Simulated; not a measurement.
# KBRu: one candidate of a structure search, part 2 of 4

The task: take a trial cell of KBRu to zero force and stress.

DFT PBE, scalar-relativistic, plane waves, PAW. Earlier steps stand in the parts before.

## (3) Rough relaxation on the coarse mesh

Input file input.yaml:

```yaml
crystal:
  lattice:
    - [3.64484307, 0.0, 0.0]
    - [0.0, 3.64484307, 0.0]
    - [0.0, 0.0, 4.84516431]
  atoms:
    - { symbol: K, position: [0.0, 0.0, 0.5] }
    - { symbol: B, position: [0.0, 0.0, 0.0] }
    - { symbol: Ru, position: [0.5, 0.5, 0.5] }
basis:
  ecutwfc: 420
kpoints:
  mp_grid: { grid: [6, 6, 4] }
hamiltonian:
  xc: pbe
scf:
  occupations: { method: gaussian, width: 0.1 }
  lower_state_search: "off"
output:
  forces: true
  stress: true
  eigenvalues: true
relax:
  adjacent_minimum: "off"
  f_tol: 0.04
  max_steps: 70
  cell: { stress_tol: 0.4 }
```

On the command line:

```bash
> dft run input.yaml --threads 1 --pin off --max-ram 2560MiB --backend cpu --events-out ev --progress --plain --runs-dir out
```

Log:

```text
Warning: RAYON_NUM_THREADS=1 ignored (pool sized by the plan → 1); use --threads N
Engine: dft, x86_64-unknown-linux-gnu
Pseudopotentials: kind: paw
Pseudopotential: K, paw, valence charge 9, recommended cutoff 420 eV (normal), K.paw
Pseudopotential: B, paw, valence charge 3, recommended cutoff 420 eV (normal), B.paw
Pseudopotential: Ru, paw, valence charge 16, recommended cutoff 420 eV (normal), Ru.paw
Functional definition: PBE
  parameter kappa = 0.804
  parameter beta = 0.06672455060314922
  exchange = pbe_x(kappa = kappa, mu = beta*pi^2/3)
  correlation = pbe_c(beta = beta)
Crystal: 3 atoms, lattice volume = 64.367 Å³
Basis set: ecut = 420 eV, 1241 PW (Γ), exchange–correlation on 50×50×72 points (8 copies of the dense FFT grid, shifted against one another)
Bands: 18, of which v1, the nominal top of the filled ones, is band 14 counted from 1 (13 counted from 0)
Symmetry: 16 space group operations
Space group: P4/mmm (ITA 123), of the structure as read, at distance tolerance 4.0e-5 Å
k-points: 30 of 144
Non-local potential: K, projectors of the file, l = 0: 3, l = 1: 2, l = 2: 2
Non-local potential: B, projectors of the file, l = 0: 2, l = 1: 2, l = 2: 1
Non-local potential: Ru, projectors of the file, l = 0: 3, l = 1: 2, l = 2: 2, l = 3: 1
PAW form: soft (Blöchl's): semilocal exchange-correlation on the pseudo side does not see the compensation charge
PAW one-centre angular grid: K, 110 points (default); XC on 64 Gauss nodes
PAW one-centre angular grid: B, 110 points (default); XC on 64 Gauss nodes
PAW one-centre angular grid: Ru, 590 points (default); XC on 64 Gauss nodes
Initial density: superposition of atomic densities (neutral atoms: chi_scale 0, normalization atom), corrected by the library's trained network
Initial wavefunctions: pseudopotential atomic-orbital guess
Functional: x = pbe(κ = 0.804, μ = 0.2195149727645171), c = pbe(β = 0.06672455060314922)
SCF iter   1: F=—  HF=-7561.221118 eV  |F-HF|=—  |Δ(HF+E_count)|=         —  Δρ=1.24e-2  dr2=5.33e-2  ethr=1.77e-3  ⟨swp⟩=5.4  Hψ=2643  notcnv=0
preconditioner: auto → Kerker (q_TF=auto, 2.375 Å⁻¹)  [metal: Δε(μ)=0.002 eV  Ē_g=7.049 eV  σ=0.100 eV  W_gap=0.01  n_scr=14 (ndim 8)  ℏωp=19.6 eV  f_vac=0.000  D(μ)=4.09/eV (n_scr^D=36)]
SCF iter   2: F=—  HF=-7561.213534 eV  |F-HF|=—  |Δ(HF+E_count)|=   7.58e-3  Δρ=3.51e-3  dr2=6.65e-3  ethr=1.90e-4  ⟨swp⟩=1.0  Hψ=781  notcnv=0
SCF iter   3: F=—  HF=-7561.213150 eV  |F-HF|=—  |Δ(HF+E_count)|=   3.83e-4  Δρ=1.49e-3  dr2=1.45e-3  ethr=2.38e-5  ⟨swp⟩=1.0  Hψ=540  notcnv=0
SCF iter   4: F=—  HF=-7561.213016 eV  |F-HF|=—  |Δ(HF+E_count)|=   1.34e-4  Δρ=3.27e-4  dr2=1.29e-4  ethr=5.17e-6  ⟨swp⟩=2.2  Hψ=923  notcnv=0
SCF iter   5: F=—  HF=-7561.213004 eV  |F-HF|=—  |Δ(HF+E_count)|=   1.21e-5  Δρ=8.24e-5  dr2=8.92e-6  ethr=4.60e-7  ⟨swp⟩=2.7  Hψ=811  notcnv=0
SCF iter   6: F=—  HF=-7561.212950 eV  |F-HF|=—  |Δ(HF+E_count)|=   5.43e-5  Δρ=2.82e-5  dr2=9.14e-7  ethr=3.19e-8  ⟨swp⟩=2.0  Hψ=632  notcnv=0
SCF iter   7: F=-7561.212950 eV  HF=-7561.212950 eV  |F-HF|=1.80e-8  |Δ(HF+E_count)|=   4.44e-7  Δρ=9.23e-6  dr2=6.69e-8  ethr=3.57e-10  ⟨swp⟩=3.0  Hψ=2173  notcnv=0
SCF 1 converged in 7 iterations: F = -7561.212950 eV  dr2 = 6.69e-8
relax step   1: F+E_penalty+E_count = -7561.21295027 eV  Δ(F+E_penalty+E_count) = +0.000e0 eV  max|allowed force component| = 5.202e-30 eV/Å  Δτ_max = 0.0000 Å  P = +5.323 GPa  Ω = 64.367 Å³  (7 SCF iters, dr2 threshold 1.00e-7 eV, accepted)
Crystal: 3 atoms, lattice volume = 69.964 Å³
Basis set: ecut = 420 eV, 1369 PW (Γ), exchange–correlation on 50×50×72 points (8 copies of the dense FFT grid, shifted against one another)
Initial density: handed on by an earlier stage of this run
Initial wavefunctions: those handed on with the density
iter 1 solved again at ethr=9.45e-4 eV; its pass at ethr=3.10e-3 eV (dr2=2.64e-1 eV) is discarded
SCF iter   1: F=—  HF=-7561.394559 eV  |F-HF|=—  |Δ(HF+E_count)|=         —  Δρ=1.27e-2  dr2=2.70e-1  ethr=9.45e-4  ⟨swp⟩=1.0  Hψ=3165  notcnv=0
preconditioner: auto → Kerker (q_TF=auto, 2.342 Å⁻¹)  [metal: Δε(μ)=0.014 eV  Ē_g=6.851 eV  σ=0.100 eV  W_gap=0.08  n_scr=14 (ndim 8)  ℏωp=18.8 eV  f_vac=0.005  D(μ)=3.80/eV (n_scr^D=36)]
SCF iter   2: F=—  HF=-7561.380703 eV  |F-HF|=—  |Δ(HF+E_count)|=   1.39e-2  Δρ=5.58e-3  dr2=5.81e-2  ethr=9.45e-4  ⟨swp⟩=1.0  Hψ=540  notcnv=0
SCF iter   3: F=—  HF=-7561.377394 eV  |F-HF|=—  |Δ(HF+E_count)|=   3.31e-3  Δρ=1.32e-3  dr2=1.22e-3  ethr=2.08e-4  ⟨swp⟩=1.0  Hψ=540  notcnv=0
SCF iter   4: F=—  HF=-7561.377364 eV  |F-HF|=—  |Δ(HF+E_count)|=   3.03e-5  Δρ=3.68e-4  dr2=7.77e-5  ethr=4.34e-6  ⟨swp⟩=1.3  Hψ=550  notcnv=0
SCF iter   5: F=—  HF=-7561.377345 eV  |F-HF|=—  |Δ(HF+E_count)|=   1.92e-5  Δρ=1.06e-4  dr2=1.55e-5  ethr=2.78e-7  ⟨swp⟩=2.0  Hψ=869  notcnv=0
SCF iter   6: F=—  HF=-7561.377347 eV  |F-HF|=—  |Δ(HF+E_count)|=   2.21e-6  Δρ=7.39e-5  dr2=1.05e-5  ethr=5.53e-8  ⟨swp⟩=2.1  Hψ=673  notcnv=0
SCF iter   7: F=-7561.377347 eV  HF=-7561.377347 eV  |F-HF|=5.17e-8  |Δ(HF+E_count)|=   3.98e-8  Δρ=1.50e-5  dr2=2.71e-7  ethr=1.07e-9  ⟨swp⟩=3.0  Hψ=1858  notcnv=0
SCF 2 converged in 7 iterations: F = -7561.377347 eV  dr2 = 2.71e-7
relax step   2: F+E_penalty+E_count = -7561.37734711 eV  Δ(F+E_penalty+E_count) = -1.644e-1 eV  max|allowed force component| = 3.261e-29 eV/Å  Δτ_max = 0.0000 Å  P = +2.864 GPa  Ω = 69.964 Å³  energy of the carried Pulay correction = -1.011e-3 eV  (7 SCF iters, dr2 threshold 3.00e-7 eV, accepted)
Crystal: 3 atoms, lattice volume = 77.769 Å³
Basis set: ecut = 420 eV, 1505 PW (Γ), exchange–correlation on 50×50×72 points (8 copies of the dense FFT grid, shifted against one another)
iter 1 solved again at ethr=2.84e-4 eV; its pass at ethr=3.10e-3 eV (dr2=7.97e-2 eV) is discarded
SCF iter   1: F=—  HF=-7561.467351 eV  |F-HF|=—  |Δ(HF+E_count)|=         —  Δρ=7.73e-3  dr2=8.31e-2  ethr=2.84e-4  ⟨swp⟩=1.8  Hψ=3156  notcnv=0
preconditioner: auto → LDOS  [metal: Δε(μ)=0.010 eV  Ē_g=6.574 eV  σ=0.100 eV  W_gap=0.06  n_scr=14 (ndim 8)  ℏωp=17.9 eV  f_vac=0.013  D(μ)=5.95/eV (n_scr^D=66)  β→1.0]
SCF iter   2: F=—  HF=-7561.476797 eV  |F-HF|=—  |Δ(HF+E_count)|=   9.45e-3  Δρ=1.50e-2  dr2=1.61e-1  ethr=2.84e-4  ⟨swp⟩=2.3  Hψ=796  notcnv=0
SCF iter   3: F=—  HF=-7561.465429 eV  |F-HF|=—  |Δ(HF+E_count)|=   1.14e-2  Δρ=7.68e-3  dr2=4.64e-2  ethr=2.84e-4  ⟨swp⟩=1.0  Hψ=564  notcnv=0
SCF iter   4: F=—  HF=-7561.461570 eV  |F-HF|=—  |Δ(HF+E_count)|=   3.86e-3  Δρ=8.51e-4  dr2=4.36e-4  ethr=1.66e-4  ⟨swp⟩=1.0  Hψ=540  notcnv=0
SCF iter   5: F=—  HF=-7561.461560 eV  |F-HF|=—  |Δ(HF+E_count)|=   1.04e-5  Δρ=1.56e-4  dr2=2.90e-5  ethr=1.56e-6  ⟨swp⟩=2.4  Hψ=958  notcnv=0
SCF iter   6: F=—  HF=-7561.461560 eV  |F-HF|=—  |Δ(HF+E_count)|=   1.71e-8  Δρ=1.11e-4  dr2=7.34e-6  ethr=1.03e-7  ⟨swp⟩=2.5  Hψ=829  notcnv=0
SCF iter   7: F=—  HF=-7561.461559 eV  |F-HF|=—  |Δ(HF+E_count)|=   4.61e-7  Δρ=4.41e-5  dr2=1.11e-6  ethr=2.62e-8  ⟨swp⟩=1.0  Hψ=540  notcnv=0
SCF iter   8: F=-7561.461559 eV  HF=-7561.461559 eV  |F-HF|=1.41e-8  |Δ(HF+E_count)|=   8.86e-8  Δρ=5.85e-6  dr2=2.21e-8  ethr=1.07e-9  ⟨swp⟩=4.0  Hψ=1902  notcnv=0
SCF 3 converged in 8 iterations: F = -7561.461559 eV  dr2 = 2.21e-8
relax step   3: F+E_penalty+E_count = -7561.46155902 eV  Δ(F+E_penalty+E_count) = -8.421e-2 eV  max|allowed force component| = 5.621e-29 eV/Å  Δτ_max = 0.0000 Å  P = +0.624 GPa  Ω = 77.769 Å³  energy of the carried Pulay correction = -2.277e-3 eV  (8 SCF iters, dr2 threshold 3.00e-7 eV, accepted)
Crystal: 3 atoms, lattice volume = 80.263 Å³
Basis set: ecut = 420 eV, 1545 PW (Γ), exchange–correlation on 50×50×72 points (8 copies of the dense FFT grid, shifted against one another)
iter 1 solved again at ethr=5.14e-6 eV; its pass at ethr=3.10e-3 eV (dr2=1.44e-3 eV) is discarded
SCF iter   1: F=—  HF=-7561.466958 eV  |F-HF|=—  |Δ(HF+E_count)|=         —  Δρ=1.70e-3  dr2=2.87e-3  ethr=5.14e-6  ⟨swp⟩=2.0  Hψ=3056  notcnv=0
eigensolver tolerance schedule calibrated: the retry pair's looser diagonalisation under-reported the residual by θ = 0.50 (0.18/decade); ethr = c·dr2/N_el runs at the constant in force after the calibration composes with the one it found (an armed cap, an earlier calibration), c = 3.1e-2
preconditioner: auto → LDOS  [metal: Δε(μ)=0.018 eV  Ē_g=6.511 eV  σ=0.100 eV  W_gap=0.10  n_scr=14 (ndim 8)  ℏωp=17.6 eV  f_vac=0.012  D(μ)=6.82/eV (n_scr^D=90)  β→1.0]
SCF iter   2: F=—  HF=-7561.467400 eV  |F-HF|=—  |Δ(HF+E_count)|=   4.42e-4  Δρ=3.46e-3  dr2=5.61e-3  ethr=3.18e-6  ⟨swp⟩=2.0  Hψ=967  notcnv=0
SCF iter   3: F=—  HF=-7561.466787 eV  |F-HF|=—  |Δ(HF+E_count)|=   6.13e-4  Δρ=1.57e-3  dr2=1.25e-3  ethr=3.18e-6  ⟨swp⟩=1.0  Hψ=540  notcnv=0
SCF iter   4: F=—  HF=-7561.466645 eV  |F-HF|=—  |Δ(HF+E_count)|=   1.43e-4  Δρ=2.43e-4  dr2=6.08e-5  ethr=1.38e-6  ⟨swp⟩=2.4  Hψ=955  notcnv=0
SCF iter   5: F=—  HF=-7561.466686 eV  |F-HF|=—  |Δ(HF+E_count)|=   4.12e-5  Δρ=3.35e-5  dr2=6.86e-7  ethr=6.73e-8  ⟨swp⟩=2.1  Hψ=727  notcnv=0
SCF iter   6: F=-7561.466686 eV  HF=-7561.466686 eV  |F-HF|=8.79e-8  |Δ(HF+E_count)|=   5.84e-7  Δρ=1.30e-5  dr2=1.29e-7  ethr=3.32e-10  ⟨swp⟩=5.0  Hψ=2449  notcnv=0
SCF 4 converged in 6 iterations: F = -7561.466686 eV  dr2 = 1.29e-7
relax step   4: F+E_penalty+E_count = -7561.46668625 eV  Δ(F+E_penalty+E_count) = -5.127e-3 eV  max|allowed force component| = 3.704e-28 eV/Å  Δτ_max = 0.0000 Å  P = +0.077 GPa  Ω = 80.263 Å³  energy of the carried Pulay correction = -2.652e-3 eV  (6 SCF iters, dr2 threshold 3.00e-7 eV, accepted)
Basis set: ecut = 420 eV, 1545 PW (Γ), exchange–correlation on 54×54×72 points (8 copies of the dense FFT grid, shifted against one another)
Initial wavefunctions: pseudopotential atomic-orbital guess (no wavefunctions were taken with the density)
iter 1 solved again at ethr=4.64e-7 eV; its pass at ethr=3.10e-3 eV (dr2=1.30e-4 eV) is discarded
SCF iter   1: F=—  HF=-7561.471958 eV  |F-HF|=—  |Δ(HF+E_count)|=         —  Δρ=6.97e-4  dr2=3.79e-5  ethr=4.64e-7  ⟨swp⟩=3.0  Hψ=3906  notcnv=0
preconditioner: auto → LDOS  [metal: Δε(μ)=0.010 eV  Ē_g=6.516 eV  σ=0.100 eV  W_gap=0.06  n_scr=14 (ndim 8)  ℏωp=17.6 eV  f_vac=0.012  D(μ)=6.85/eV (n_scr^D=90)  β→1.0]
SCF iter   2: F=—  HF=-7561.475598 eV  |F-HF|=—  |Δ(HF+E_count)|=   3.64e-3  Δρ=2.62e-4  dr2=4.07e-5  ethr=1.35e-7  ⟨swp⟩=2.0  Hψ=973  notcnv=0
SCF iter   3: F=—  HF=-7561.475593 eV  |F-HF|=—  |Δ(HF+E_count)|=   4.08e-6  Δρ=2.25e-4  dr2=1.75e-5  ethr=1.35e-7  ⟨swp⟩=2.9  Hψ=974  notcnv=0
SCF iter   4: F=—  HF=-7561.475589 eV  |F-HF|=—  |Δ(HF+E_count)|=   4.02e-6  Δρ=2.81e-5  dr2=1.06e-6  ethr=6.26e-8  ⟨swp⟩=1.0  Hψ=540  notcnv=0
SCF iter   5: F=—  HF=-7561.475590 eV  |F-HF|=—  |Δ(HF+E_count)|=   1.89e-7  Δρ=5.73e-6  dr2=5.05e-8  ethr=3.77e-9  ⟨swp⟩=1.0  Hψ=540  notcnv=0
SCF iter   6: F=—  HF=-7561.475590 eV  |F-HF|=—  |Δ(HF+E_count)|=   2.27e-8  Δρ=3.66e-6  dr2=1.60e-8  ethr=1.80e-10  ⟨swp⟩=2.3  Hψ=682  notcnv=0
SCF iter   7: F=-7561.475590 eV  HF=-7561.475590 eV  |F-HF|=5.37e-10  |Δ(HF+E_count)|=   8.01e-9  Δρ=9.16e-7  dr2=1.01e-9  ethr=6.86e-12  ⟨swp⟩=3.0  Hψ=1923  notcnv=0
SCF 5 converged in 7 iterations: F = -7561.475590 eV  dr2 = 1.01e-9
relax step   5: F+E_penalty+E_count = -7561.47558969 eV  Δ(F+E_penalty+E_count) = -8.903e-3 eV  max|allowed force component| = 3.404e-28 eV/Å  Δτ_max = 0.0000 Å  P = +0.290 GPa  Ω = 80.263 Å³  stress off target by 4.39e-1 GPa  SCF on the basis re-selected at this cell (its energy is not comparable with the rows above)  (7 SCF iters)
basis re-selected at this cell: Δ(F+E_penalty+E_count) = -8.903e-3 eV, ΔP = +0.212 GPa vs the last step (what re-selecting the basis moved, of the pressure what is left beyond the Pulay correction that the steps carried, after the strain that the cell walked since its last selection, with what the two solves' SCF thresholds leave and, on support functions, any second-order correction that the steps lacked; it is no measure of the basis error at this ecutwfc). The dense FFT grid was sized anew with the basis: this SCF ran on 27×27×36 points, the steps before it on 25×25×36, so part of this shift can come from that change (see relax.cell in the input reference). This SCF's stress stands 4.39e-1 GPa from its target on what of the cell is left free (relax.cell.stress_tol is 4.00e-1 GPa) and its largest allowed force component is 3.40e-28 eV/Å (relax.f_tol is 4.00e-2 eV/Å): not within both, so this SCF does not close the relaxation
Crystal: 3 atoms, lattice volume = 81.628 Å³
Basis set: ecut = 420 eV, 1587 PW (Γ), exchange–correlation on 54×54×72 points (8 copies of the dense FFT grid, shifted against one another)
iter 1 solved again at ethr=5.46e-6 eV; its pass at ethr=3.10e-3 eV (dr2=1.53e-3 eV) is discarded
SCF iter   1: F=—  HF=-7561.477266 eV  |F-HF|=—  |Δ(HF+E_count)|=         —  Δρ=1.24e-3  dr2=2.17e-3  ethr=5.46e-6  ⟨swp⟩=2.0  Hψ=3130  notcnv=0
eigensolver tolerance schedule calibrated: the retry pair's looser diagonalisation under-reported the residual by θ = 0.29 (0.11/decade); ethr = c·dr2/N_el runs at the constant in force after the calibration composes with the one it found (an armed cap, an earlier calibration), c = 8.7e-2
preconditioner: auto → LDOS  [metal: Δε(μ)=0.012 eV  Ē_g=6.481 eV  σ=0.100 eV  W_gap=0.07  n_scr=14 (ndim 8)  ℏωp=17.4 eV  f_vac=0.014  D(μ)=7.08/eV (n_scr^D=90)  β→1.0]
SCF iter   2: F=—  HF=-7561.477406 eV  |F-HF|=—  |Δ(HF+E_count)|=   1.40e-4  Δρ=2.13e-3  dr2=2.82e-3  ethr=5.46e-6  ⟨swp⟩=2.3  Hψ=761  notcnv=0
SCF iter   3: F=—  HF=-7561.477165 eV  |F-HF|=—  |Δ(HF+E_count)|=   2.40e-4  Δρ=9.59e-4  dr2=6.77e-4  ethr=5.46e-6  ⟨swp⟩=1.0  Hψ=540  notcnv=0
SCF iter   4: F=—  HF=-7561.477109 eV  |F-HF|=—  |Δ(HF+E_count)|=   5.68e-5  Δρ=1.38e-4  dr2=1.95e-5  ethr=2.11e-6  ⟨swp⟩=1.0  Hψ=540  notcnv=0
SCF iter   5: F=—  HF=-7561.477013 eV  |F-HF|=—  |Δ(HF+E_count)|=   9.56e-5  Δρ=1.56e-5  dr2=1.89e-7  ethr=9.36e-10  ⟨swp⟩=3.4  Hψ=2292  notcnv=0
SCF iter   6: F=-7561.477013 eV  HF=-7561.477013 eV  |F-HF|=3.23e-8  |Δ(HF+E_count)|=   1.45e-7  Δρ=7.88e-6  dr2=4.92e-8  ethr=5.90e-10  ⟨swp⟩=2.0  Hψ=1922  notcnv=0
SCF 6 converged in 6 iterations: F = -7561.477013 eV  dr2 = 4.92e-8
relax step   6: F+E_penalty+E_count = -7561.47701316 eV  Δ(F+E_penalty+E_count) = -1.423e-3 eV  max|allowed force component| = 4.317e-29 eV/Å  Δτ_max = 0.0000 Å  P = +0.069 GPa  Ω = 81.628 Å³  energy of the carried Pulay correction = -2.205e-4 eV  (6 SCF iters, dr2 threshold 3.00e-7 eV, accepted)
Basis set: ecut = 420 eV, 1587 PW (Γ), exchange–correlation on 54×54×80 points (8 copies of the dense FFT grid, shifted against one another)
iter 1 solved again at ethr=4.03e-7 eV; its pass at ethr=3.10e-3 eV (dr2=1.13e-4 eV) is discarded
SCF iter   1: F=—  HF=-7561.477248 eV  |F-HF|=—  |Δ(HF+E_count)|=         —  Δρ=2.32e-5  dr2=7.11e-8  ethr=4.03e-7  ⟨swp⟩=3.1  Hψ=3985  notcnv=0
eigensolver tolerance schedule: the retry pair's looser diagonalisation over-reported the residual by 1585.07 of it (diagonalisation noise at 0.26 of the residual, at the tolerance the schedule requests for it); recorded, not acted on — ethr = c·dr2/N_el stays at c = 1.0e-1
preconditioner: auto → LDOS  [metal: Δε(μ)=0.007 eV  Ē_g=6.483 eV  σ=0.100 eV  W_gap=0.04  n_scr=14 (ndim 8)  ℏωp=17.4 eV  f_vac=0.014  D(μ)=7.12/eV (n_scr^D=90)  β→1.0]
SCF iter   2: F=—  HF=-7561.477213 eV  |F-HF|=—  |Δ(HF+E_count)|=   3.52e-5  Δρ=1.14e-5  dr2=7.28e-8  ethr=2.54e-10  ⟨swp⟩=2.3  Hψ=1015  notcnv=0
SCF iter   3: F=—  HF=-7561.477213 eV  |F-HF|=—  |Δ(HF+E_count)|=  4.20e-10  Δρ=1.08e-5  dr2=4.37e-8  ethr=2.54e-10  ⟨swp⟩=2.3  Hψ=947  notcnv=0
SCF iter   4: F=—  HF=-7561.477213 eV  |F-HF|=—  |Δ(HF+E_count)|=   6.68e-9  Δρ=2.66e-6  dr2=4.71e-9  ethr=1.56e-10  ⟨swp⟩=1.0  Hψ=540  notcnv=0
SCF iter   5: F=-7561.477213 eV  HF=-7561.477213 eV  |F-HF|=9.64e-11  |Δ(HF+E_count)|=  1.73e-10  Δρ=7.86e-7  dr2=2.27e-10  ethr=6.86e-12  ⟨swp⟩=4.0  Hψ=1629  notcnv=0
SCF 7 converged in 5 iterations: F = -7561.477213 eV  dr2 = 2.27e-10
relax step   7: F+E_penalty+E_count = -7561.47721305 eV  Δ(F+E_penalty+E_count) = -1.999e-4 eV  max|allowed force component| = 6.972e-29 eV/Å  Δτ_max = 0.0000 Å  P = +0.064 GPa  Ω = 81.628 Å³  stress off target by 9.98e-2 GPa  SCF on the basis re-selected at this cell (its energy is not comparable with the rows above)  (5 SCF iters)
basis re-selected at this cell: Δ(F+E_penalty+E_count) = -1.999e-4 eV, ΔP = -0.004 GPa vs the last step (what re-selecting the basis moved, of the pressure what is left beyond the Pulay correction that the steps carried, after the strain that the cell walked since its last selection, with what the two solves' SCF thresholds leave and, on support functions, any second-order correction that the steps lacked; it is no measure of the basis error at this ecutwfc). The dense FFT grid was sized anew with the basis: this SCF ran on 27×27×40 points, the steps before it on 27×27×36, so part of this shift can come from that change (see relax.cell in the input reference). This SCF's stress stands 9.98e-2 GPa from its target on what of the cell is left free (relax.cell.stress_tol is 4.00e-1 GPa) and its largest allowed force component is 6.97e-29 eV/Å (relax.f_tol is 4.00e-2 eV/Å): within both
SCF converged after 5 iterations
Free energy (F): -7561.477213 eV
Harris-Foulkes:  -7561.477213 eV  (|F-HF|=9.64e-11)
Internal energy: -7561.441634 eV  (E = F + TS)
E sigma→0 (E₀):  -7561.459424 eV
Entropy (-TS):   -0.035579 eV (-11.860 meV/atom)
Fermi energy:    4.926317 eV
--- Per-component energies (eV) ---
  E_band       = -406.068032
  E_kinetic    = 806.495131
  E_local      = -3541.570323  (includes V_loc(G=0)·N_el)
  E_nonlocal   = 382.357685
  E_hartree    = 1317.603392
  E_xc         = -348.505951
  E_vxc        = -429.627766  (∫ρ·V_xc dr)
  E_paw        = -4324.870473  (= ΣΔE_a)
  E_vpaw       = -258.929265  (= ΣTr[D̂ρ^β])
  E_aug_tail   = -0.000183  (compensation charges beyond the density's cutoff)
  E_ewald      = -1852.950912
  E_smearing   = -0.035579  (= −TS)
  E_closure    = -0.000000  (closes the sum)
  Σ components = -7561.477213   (vs F -7561.477213, Δ=0.00e0)
--- Forces (eV/Å), atoms counted from 1 ---
  atom   1  K      0.00000000    -0.00000000     0.00000000
  atom   2  B     -0.00000000     0.00000000     0.00000000
  atom   3  Ru     0.00000000     0.00000000    -0.00000000
  max |Σ_I F_I| component: 1.69e-28 eV/Å
--- Stress (GPa, compression-positive) ---
        0.046510       0.000000      -0.000000
        0.000000       0.046510      -0.000000
       -0.000000      -0.000000       0.099773
  P = ⅓ Tr σ = 0.0643 GPa (0.643 kbar)
--- Band table (eV; the first three rows and the last of 30) ---
  k-point 0: bands = ["-66.0728", "-36.1778", "-36.1778", "-36.1616", "-24.7804", "-8.3896", "-8.3469", "-8.3469", "-0.9235", "3.2179", "3.7099", "4.0984", "4.7770", "4.7770", "5.2790", "5.4760", "6.7930", "6.7930"]
  k-point 1: bands = ["-66.0728", "-36.1778", "-36.1778", "-36.1616", "-24.7803", "-8.4123", "-8.3461", "-8.3461", "-0.6513", "3.2245", "3.4458", "4.0992", "4.5273", "4.6997", "4.6997", "6.1941", "6.8645", "6.8645"]
  k-point 2: bands = ["-66.0728", "-36.1778", "-36.1778", "-36.1617", "-24.7802", "-8.4346", "-8.3453", "-8.3453", "-0.3169", "2.9839", "3.2311", "4.1001", "4.2926", "4.6281", "4.6281", "6.6627", "6.9292", "6.9292"]
  k-point 29: bands = ["-66.0722", "-36.1872", "-36.1872", "-36.1603", "-24.7451", "-8.5774", "-8.5774", "-8.3537", "0.7495", "3.5996", "3.5996", "4.2390", "4.8068", "5.2323", "5.4637", "6.0061", "6.0061", "6.5327"]
--- Relaxed structure (5 steps of the walk, 5 accepted, 2 SCFs on fresh bases) ---
  F+E_penalty+E_count = -7561.47721305 eV   max|allowed force component| = 6.972e-29 eV/Å   (the final SCF, on the basis selected at the relaxed cell)
  cell:  # Å, volume = 81.6284 Å³
    - [3.8788396606446236, 7.006329941888094e-34, 0.0]
    - [0.0, 3.8788396606446236, 0.0]
    - [0.0, 0.0, 5.42547297542412]
  atoms:
    - { symbol: K, position: [-5.504151994667817e-34, -1.9814947180909733e-35, 0.5] }
    - { symbol: B, position: [-6.0903441821424965e-34, 3.5501780365617736e-35, 0.0] }
    - { symbol: Ru, position: [0.49999999999999994, 0.49999999999999994, 0.5] }
```

Wall time 9.8 s (1 thread of Intel Xeon 6975P-C (Granite Rapids), shared host); peak memory 0.43 GiB.

The steps of the relaxation:

| step | energy from step 1 (eV/cell) | largest force component (eV/Å) | pressure (GPa) | volume (Å³) |
| --- | --- | --- | --- | --- |
| 1 | 0.0000 | 0.0000 | 5.32 | 64.37 |
| 2 | -0.1644 | 0.0000 | 2.86 | 69.96 |
| 3 | -0.2486 | 0.0000 | 0.62 | 77.77 |
| 4 | -0.2537 | 0.0000 | 0.08 | 80.26 |
| 5 | -0.2626 | 0.0000 | 0.29 | 80.26 |
| 6 | -0.2641 | 0.0000 | 0.07 | 81.63 |
| 7 | -0.2643 | 0.0000 | 0.06 | 81.63 |

Step 1 is the start. Steps 5, 7 each repeat the geometry before them on a plane-wave basis chosen anew, so the energy can jump there without any move.

|  | before | after | change |
| --- | --- | --- | --- |
| a (Å) | 3.645 | 3.879 | +6.4 % |
| b (Å) | 3.645 | 3.879 | +6.4 % |
| c (Å) | 4.845 | 5.425 | +12.0 % |
| volume (Å³/atom) | 21.46 | 27.21 | +26.8 % |
| shortest distance (Å) | 2.423 | 2.713 | +12.0 % |
| space group (0.01 Å) | P4/mmm | P4/mmm | same |

Forces and stress were held to the start's 16 operations: a distortion of lower symmetry was not tested.

(Part 2 of 4 ends here.)
